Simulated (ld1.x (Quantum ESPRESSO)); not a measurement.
# A PAW potential for F, from input to tests

Aim: build the potential from the settings below, then test how well it stands in for the atom: other configurations, scattering, ghost states and the plane-wave cutoff that it needs.

The numbers are computed with ld1.x (Quantum ESPRESSO) 7.5 (LDA (PW92), scalar-relativistic, spin-unpolarised reference atom).

### Step 1. Starting point

Typed settings, in words:

```
element                 : fluorine (F, Z = 9)
type                    : PAW
frozen core             : [He]
valence charge          : 7
reference configuration : 2s2 2p5
partial waves           : 2s (bound): rcut 0.70, rcutus 0.75 bohr; 2s channel at 0.4 Ry: rcut 0.70, rcutus 0.75 bohr; 2p (bound): rcut 1.35, rcutus 1.60 bohr; 2p channel at 2.9 Ry: rcut 1.35, rcutus 1.60 bohr; 3d channel at -0.15 Ry: rcut 1.20, rcutus 1.40 bohr; 3d channel at 1.95 Ry: rcut 1.20, rcutus 1.40 bohr
local potential         : all-electron potential smoothed inside 1.60 bohr (lloc = -1)
core correction         : Bessel-smoothed model core, default radius (core density twice the valence density)
augmentation charge     : BESSEL, radius 0.65 bohr
```

The outer shells as boxes (Hund's rule for the drawing; the calculation is spin-unpolarised):

```
[He] core
2s [↑↓]
2p [↑↓][↑↓][↑ ]
```

The nodes and maxima of the atom's own shells, from an earlier all-electron run, set the scale for the radii.

All-electron outer shells of the reference configuration (LDA (PW92), scalar-relativistic, ld1.x):

| shell | level (eV) | outermost node (bohr) | outermost maximum (bohr) |
| --- | --- | --- | --- |
| 1s | -658.94 | – | 0.12 |
| 2s | -29.65 | 0.24 | 0.77 |
| 2p | -11.30 | – | 0.71 |

### Step 2. The generation run

The input, F.in:

```
 &input
   title='F', zed=9., rel=1, dft='PW', iswitch=3,
   config='[He] 2s2 2p5 3d-2',
   nld=3, rlderiv=1.75, eminld=-4.0, emaxld=5.0, deld=0.02
 /
 &inputp
   pseudotype=3, lpaw=.true., tm=.true., lloc=-1, rcloc=1.60,
   nlcc=.true., new_core_ps=.true.,
   which_augfun='BESSEL', rmatch_augfun=0.65,
   file_pseudopw='F.UPF', file_wfcaegen='ae.wfc', file_wfcncgen='nc.wfc', file_beta='beta', file_chi='chi', file_wfcusgen='us.wfc'
 /
6
2S  1  0   2.00   0.00  0.70  0.75  0.0
2S  1  0   0.00   0.40  0.70  0.75  0.0
2P  2  1   5.00   0.00  1.35  1.60  0.0
2P  2  1   0.00   2.90  1.35  1.60  0.0
3D  3  2  -2.00  -0.15  1.20  1.40  0.0
3D  3  2  -2.00   1.95  1.20  1.40  0.0
 &test
   configts(1)='2s2 2p5'
 /
```

The run is started by

```console
$ ld1.x < F.in > F.out
```

What the program wrote to F.out (without the banner and most projector matrices):

```text
     Program LD1 v.7.5
     --------------------------- All-electron run ----------------------------

     F
     scalar relativistic calculation

     atomic number is  9.00
     dft =PW   lsd =0 sic =0 latt =0  beta=0.20 tr2=1.0E-14
     Exchange-correlation= PW
                           (   1   4   0   0   0   0   0)
     mesh =1105 r(mesh) =  99.76081 a.u. xmin = -7.00 dx = 0.01250
     1 Ry =  13.60569312 eV, c = 137.03599908

     n l     nl                  e(Ry)          e(Ha)          e(eV)
     1 0     1S 1( 2.00)       -48.4315       -24.2158      -658.9448
     2 0     2S 1( 2.00)        -2.1792        -1.0896       -29.6490
     2 1     2P 1( 5.00)        -0.8302        -0.4151       -11.2953

     final scf error:  5.0E-15 reached in  40 iterations

     Etot =    -198.377594 Ry,     -99.188797 Ha,   -2699.064669 eV

     Ekin =     197.872565 Ry,      98.936283 Ha,    2692.193401 eV
     Encl =    -476.135291 Ry,    -238.067645 Ha,   -6478.150648 eV
     Eh   =      99.142751 Ry,      49.571376 Ha,    1348.905851 eV
     Exc  =     -19.257620 Ry,      -9.628810 Ha,    -262.013274 eV

     normalization and overlap integrals

     s(1S/1S) =  1.000000  <r> =   0.1772  <r2> =    0.0424  r(max) =   0.1154
     s(2S/2S) =  1.000000  <r> =   1.0100  <r2> =    1.2456  r(max) =   0.7713
     s(2P/2P) =  1.000000  <r> =   1.1044  <r2> =    1.6353  r(max) =   0.7066

     ------------------------ End of All-electron run ------------------------

     --------------------- Generating PAW atomic setup --------------------

      Generating local potential from pseudized AE potential:
      Matching radius rcloc =   1.6000

      Local pseudo, rcloc= 1.612 Estimated cut-off energy=     9.48 Ry

      Computing core charge for nlcc:

       r > 0.28 : true rho core
      Core charge pseudized with two Bessel functions
      Integrated core pseudo-charge :   1.45
      Wfc-us  2S rcutus= 0.743  Estimated cut-off energy=    79.91 Ry
      Wfc-us  2S rcutus= 0.743  Estimated cut-off energy=    84.45 Ry
      Wfc-us  2P rcutus= 1.612  Estimated cut-off energy=    30.76 Ry
      Wfc-us  2P rcutus= 1.612  Estimated cut-off energy=    63.38 Ry
      Wfc-us  3D rcutus= 1.388  Estimated cut-off energy=    52.37 Ry
      Wfc-us  3D rcutus= 1.388  Estimated cut-off energy=    54.30 Ry

     Required augmentation: BESSEL   radius:    0.650000
     Suggested rho cutoff for augmentation: 231.01 Ry

     Estimated PAW energy =  -57.926391 Ryd

     The PAW screened D coefficients
    -0.74807    -0.56452     0.00000     0.00000     0.00000     0.00000
    -0.56452    -0.43795     0.00000     0.00000     0.00000     0.00000
     0.00000     0.00000    -1.48915    -1.28311     0.00000     0.00000
     0.00000     0.00000    -1.28311    -6.27944     0.00000     0.00000
     0.00000     0.00000     0.00000     0.00000    -0.10596    -0.12201
     0.00000     0.00000     0.00000     0.00000    -0.12201    -0.13716

     The PAW descreened D coefficients (US)
    -0.54694    -0.41002     0.00000     0.00000     0.00000     0.00000
    -0.41002    -0.31920     0.00000     0.00000     0.00000     0.00000
     0.00000     0.00000     1.63222    -2.02029     0.00000     0.00000
     0.00000     0.00000    -2.02029    -9.84519     0.00000     0.00000
     0.00000     0.00000     0.00000     0.00000    -0.10572    -0.11207
     0.00000     0.00000     0.00000     0.00000    -0.11207    -0.11476

     ------------------- End of pseudopotential generation -------------------

     [... the all-electron block is printed once more ...]


     Computing logarithmic derivative in   1.74900
     Computing logarithmic derivative in   1.74900
     Computing the partial wave expansion
     R is outside the sphere for l=    0 j= 0.00
     R is outside the sphere for l=    0 j= 0.00
     R is outside the sphere for l=    1 j= 0.00
     R is outside the sphere for l=    1 j= 0.00
     R is outside the sphere for l=    2 j= 0.00
     R is outside the sphere for l=    2 j= 0.00

     ---------------------- Testing the pseudopotential ----------------------

     F
     scalar relativistic calculation

     atomic number is  9.00   valence charge is  7.00
     dft = SLA  PW   NOGX NOGC   lsd =0 sic =0 latt =0  beta=0.20 tr2=1.0E-14
     mesh =1105 r(mesh) =  99.76081 xmin = -7.00 dx = 0.01250

     n l     nl             e AE (Ry)        e PS (Ry)    De AE-PS (Ry)
     1 0     2S   1( 2.00)       -2.17916       -2.17916        0.00000
     2 1     2P   1( 5.00)       -0.83019       -0.83019       -0.00000

     eps = 4.9E-15  iter =  6

     Etot =    -198.377594 Ry,     -99.188797 Ha,   -2699.064669 eV
     Etotps =   -57.926383 Ry,     -28.963191 Ha,    -788.128587 eV

     Ekin =      50.429065 Ry,      25.214532 Ha,     686.122379 eV
     Encl =    -131.483900 Ry,     -65.741950 Ha,   -1788.929592 eV
     Ehrt =      42.386072 Ry,      21.193036 Ha,     576.691889 eV
     Ecxc =     -19.257620 Ry,      -9.628810 Ha,    -262.013263 eV
     (Ecc =      -5.157510 Ry,      -2.578755 Ha,     -70.171493 eV)

     ---------------------- End of pseudopotential test ----------------------
```

It took 1.6 s on 1 thread, shared host. This counts the later configuration tests of the new file too.

All-electron and pseudo partial waves u(r) = r·R(r), from the program's wave files:

```
r (bohr)   2p AE   2p PS    2s AE   2s PS
   0.080  0.0968  0.0120  -0.4486  0.1585
   0.160  0.2802  0.0472  -0.3220  0.3140
   0.240  0.4660  0.1031  -0.0180  0.4634
   0.320  0.6226  0.1757   0.2986  0.6032
   0.400  0.7415  0.2600   0.5655  0.7293
   0.480  0.8237  0.3503   0.7654  0.8374
   0.560  0.8742  0.4407   0.9003  0.9235
   0.640  0.8990  0.5256   0.9800  0.9838
   0.720  0.9039  0.6003   1.0157  1.0157
   0.800  0.8940  0.6610   1.0185  1.0185
   0.880  0.8733  0.7053   0.9973  0.9973
   0.960  0.8453  0.7323   0.9598  0.9598
   1.040  0.8123  0.7425   0.9117  0.9117
   1.120  0.7763  0.7375   0.8571  0.8571
   1.200  0.7387  0.7200   0.7994  0.7994
   1.280  0.7005  0.6932   0.7408  0.7408
   1.360  0.6624  0.6604   0.6828  0.6828
   1.440  0.6249  0.6247   0.6268  0.6268
   1.520  0.5885  0.5885   0.5732  0.5732
   1.600  0.5533  0.5533   0.5227  0.5227
   1.680  0.5195  0.5195   0.4754  0.4754
   1.760  0.4873  0.4873   0.4314  0.4314
   1.840  0.4566  0.4566   0.3908  0.3908
   1.920  0.4275  0.4275   0.3533  0.3533
   2.000  0.4000  0.4000   0.3191  0.3191
   2.080  0.3741  0.3741   0.2877  0.2877
```

### Step 3. Testing the new file in other configurations

The input, F.test.in:

```
 &input
   title='F', zed=9., rel=1, dft='PW', iswitch=2,
   config='[He] 2s2 2p5 3d-2'
 /
 &test
   file_pseudo='F.UPF', nconf=10,
   configts(1)='2s2 2p5',
   configts(2)='2s2 2p4',
   configts(3)='2s2 2p3',
   configts(4)='2s2 2p2',
   configts(5)='2s2 2p1',
   configts(6)='2s1 2p5',
   configts(7)='2s1 2p6',
   configts(8)='2s2 2p5.3',
   configts(9)='2s2 2p5', lsdts(9)=1,
   configts(10)='2s2 2p4', lsdts(10)=1
 /
```

The run is started by

```console
$ ld1.x < F.test.in > F.test.out
```

F.test.out, the pseudopotential blocks:

```text
     ---------------------- Testing the pseudopotential ----------------------

     F
     scalar relativistic calculation

     atomic number is  9.00   valence charge is  7.00
     dft =SLA  PW   NOGX NOGC   lsd =0 sic =0 latt =0  beta=0.20 tr2=1.0E-14
     mesh =1105 r(mesh) =  99.76081 xmin = -7.00 dx = 0.01250

     n l     nl             e AE (Ry)        e PS (Ry)    De AE-PS (Ry)
     1 0     2S   1( 2.00)       -2.17916       -2.17916        0.00000
     2 1     2P   1( 5.00)       -0.83019       -0.83019       -0.00000

     eps = 4.9E-15  iter =  6

     Etot =    -198.377594 Ry,     -99.188797 Ha,   -2699.064669 eV
     Etotps =   -57.926383 Ry,     -28.963191 Ha,    -788.128587 eV

     Ekin =      50.429065 Ry,      25.214532 Ha,     686.122379 eV
     Encl =    -131.483900 Ry,     -65.741950 Ha,   -1788.929592 eV
     Ehrt =      42.386072 Ry,      21.193036 Ha,     576.691889 eV
     Ecxc =     -19.257620 Ry,      -9.628810 Ha,    -262.013263 eV
     (Ecc =      -5.157510 Ry,      -2.578755 Ha,     -70.171493 eV)

     ---------------------- End of pseudopotential test ----------------------
```

9 tests gave no usable energy difference (2s2 2p4; 2s2 2p3; 2s2 2p2; 2s2 2p1; others); the test run stopped with "negative rho".

### Step 4. Does it scatter like the atom?

Taken from the files of the generation run. The phase is arctan(r·u′/u) with u = r·R, unwrapped, with energies in Ry. A pole is an energy at which the radial function vanishes at the test radius. The pseudo phase is shifted by a multiple of π to meet the all-electron one at the reference energy. Levels narrower than the energy grid can be missing from the poles. Left out: s, where the overlap operator is not positive , so their phases aren't trusted. The last column is the largest difference on the grid between −1 and +1 Ry.

| channel | radius (bohr) | reference (Ry) | poles AE | poles PS | window around the reference with phases within 0.05 rad (Ry) | largest difference near zero (rad) |
| --- | --- | --- | --- | --- | --- | --- |
| p | 1.75 | -0.83 | -0.12 | -0.12 | the whole range | 0.000 |
| d | 1.75 | -0.15 | none | none | the whole range | 0.000 |

Phases (rad) along the scan:

```
E (Ry)    p AE    p PS    d AE    d PS
 -4.00   1.263   1.263   1.327   1.327
 -3.52   1.236   1.235   1.317   1.317
 -3.04   1.197   1.197   1.304   1.304
 -2.56   1.140   1.139   1.290   1.290
 -2.08   1.038   1.037   1.274   1.274
 -1.60   0.795   0.795   1.254   1.254
 -1.12  -0.114  -0.114   1.231   1.231
 -0.64  -1.244  -1.244   1.202   1.202
 -0.16  -1.555  -1.555   1.165   1.165
  0.32  -1.686  -1.686   1.118   1.118
  0.80  -1.771  -1.771   1.053   1.053
  1.28  -1.843  -1.843   0.961   0.961
  1.76  -1.919  -1.919   0.819   0.819
  2.24  -2.011  -2.011   0.588   0.588
  2.72  -2.137  -2.137   0.203   0.203
  3.20  -2.331  -2.331  -0.318  -0.318
  3.68  -2.655  -2.655  -0.769  -0.770
  4.16  -3.160  -3.160  -1.054  -1.054
  4.64  -3.688  -3.687  -1.225  -1.226
```

### Step 5. Cutoff and ghost test in a Bessel basis

A separate test, outside the generator: the pseudo-atom's Hamiltonian at the reference potential is diagonalised in spherical Bessel functions j_l(qr) that vanish at 20 bohr, with q² up to the cutoff.

No cutoffs are read. The overlap operator is not positive in s (lowest eigenvalue -2.425), so the test is not defined there. The ghost test is not conclusive.

### Step 6. What came out

| quantity | value |
| --- | --- |
| cutoffs | not determined |
| bound ghosts | not determined |
| configuration tests | no usable energy difference |
| largest phase difference near zero energy, channels read | 0.000 rad |
| lowest eigenvalue of the overlap (Bessel basis) | -2.425 (s) |

The overlap operator is not positive definite in s, so a plane-wave run would break down once the basis is large enough. The test run broke off, so later configurations gave nothing; no test gave an energy difference. No cutoffs are read. Ghosts could not be judged. Near zero energy the phases of the channels with partial waves that could be evaluated agree within 0.001 rad. These are tests on the free atom; a crystal test is still owed.
